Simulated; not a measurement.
# PtSe2: one contact scaled

The task here is to estimate one member of a computed series from the others.

The COD entry's cell or inner coordinates are ideal or old and differ from later refinements, so a difference from it is no clean test against experiment.

Program: an electronic-structure code. Level of theory: DFT r²SCAN, with the methods named in each step. These are calculated values, not measurements.

2 further runs of the same task are left out: 2 that didn't finish.

**Starting point**

Symmetry: P-3m1, No. 164, trigonal system. The conventional cell has a = 3.724 Å, b = 3.724 Å, c = 5.062 Å, α = 90.00°, β = 90.00°, γ = 120.00°. Pt (site symmetry -3m) has 6 Se at 2.49 Å as nearest neighbours. Se (site symmetry 3m) has 3 Pt at 2.49 Å as nearest neighbours.

As a file:

```cif
data_structure
_symmetry_space_group_name_H-M 'P 1'
_symmetry_Int_Tables_number 1
_cell_length_a 3.7240
_cell_length_b 3.7240
_cell_length_c 5.0620
_cell_angle_alpha 90.000
_cell_angle_beta 90.000
_cell_angle_gamma 120.000
_cell_volume 60.80
loop_
_atom_site_label
_atom_site_type_symbol
_atom_site_fract_x
_atom_site_fract_y
_atom_site_fract_z
_atom_site_occupancy
Pt1 Pt 0.00000 0.00000 0.00000 1
Se1 Se 0.33333 0.66667 0.25000 1
Se2 Se 0.66667 0.33333 0.75000 1
```

Atoms are numbered in the order of the input: Pt1, Se2, Se3.

The first run:

File input.yaml:

```yaml
crystal:
  lattice:
    - [3.724, 0.0, 0.0]
    - [-1.862, 3.2250786037, 0.0]
    - [0.0, 0.0, 5.062]
  atoms:
    - { symbol: Pt, position: [0.0, 0.0, 0.0] }
    - { symbol: Se, position: [0.3333333333, 0.6666666667, 0.25] }
    - { symbol: Se, position: [0.6666666667, 0.3333333333, 0.75] }
kpoints:
  mp_grid: { grid: [9, 9, 6] }
scf:
  occupations: { method: fermi_dirac, width: 0.05 }
hamiltonian:
  xc: r2scan
  pseudopotentials: { kind: paw }
output:
  forces: true
  stress: true
  eigenvalues: true
  efg: { contact_densities: true }
  populations: true
  write_density: true
  write_potential: true
  elf: true
  volumetric_format: npy
```

Launch:

```bash
$ dft run input.yaml --threads 1 --pin off --max-ram 3072MiB --backend cpu --events-out ev --progress --plain --runs-dir out
```

Among the steps run: Shortest bond scaled by 1, PAW; Shortest bond scaled by 1.1, PAW; Shortest bond scaled by 0.94, PAW; Shortest bond scaled by 0.76, PAW; Shortest bond scaled by 0.64, PAW; Shortest bond scaled by 0.64, PAW (level accurate).

One table of the session follows, with a row left open; its other results are not shown here.

| method | length (Å) | F from the given length (eV/cell) | force along the bond (eV/Å) | pressure (GPa) | largest force (eV/Å) |
| --- | --- | --- | --- | --- | --- |
| PAW | 1.597 | ? | ? | ? | ? |
| PAW | 1.896 | 3.982 | 19.518 | 36.87 | 19.721 |
| PAW | 2.345 | 0.150 | 2.055 | 7.13 | 2.172 |
| PAW | 2.495 | 0.000 | 0.093 | 4.90 | 0.365 |
| PAW | 2.744 | 0.249 | -1.916 | 4.75 | 2.600 |
| PAW (level accurate) | 1.597 | – | 67.686 | 105.70 | 67.936 |

**Question.** Estimate the row for PAW, 1.597.

**Answer.** F from the given length (eV/cell): 15.492; force along the bond (eV/Å): 67.414; pressure (GPa): 105.23; largest force (eV/Å): 67.651. In the column «F from the given length (eV/cell)» it is the highest.

Caveats from the session: Spin-orbit coupling is left out, though the cell holds Pt; in elements this heavy it can shift bands and gaps by tenths of an eV. Warnings in the runs' records: gradients without spin orbit, written density without core change, second datasets.

Run times: 6 timed runs behind this (inputs of 3 atoms) took 8.3 to 63 s of wall time each (median 26 s), on one thread of Intel Xeon 6975P-C (Granite Rapids). The hosts were shared, so the times are rough. The program was a development build.
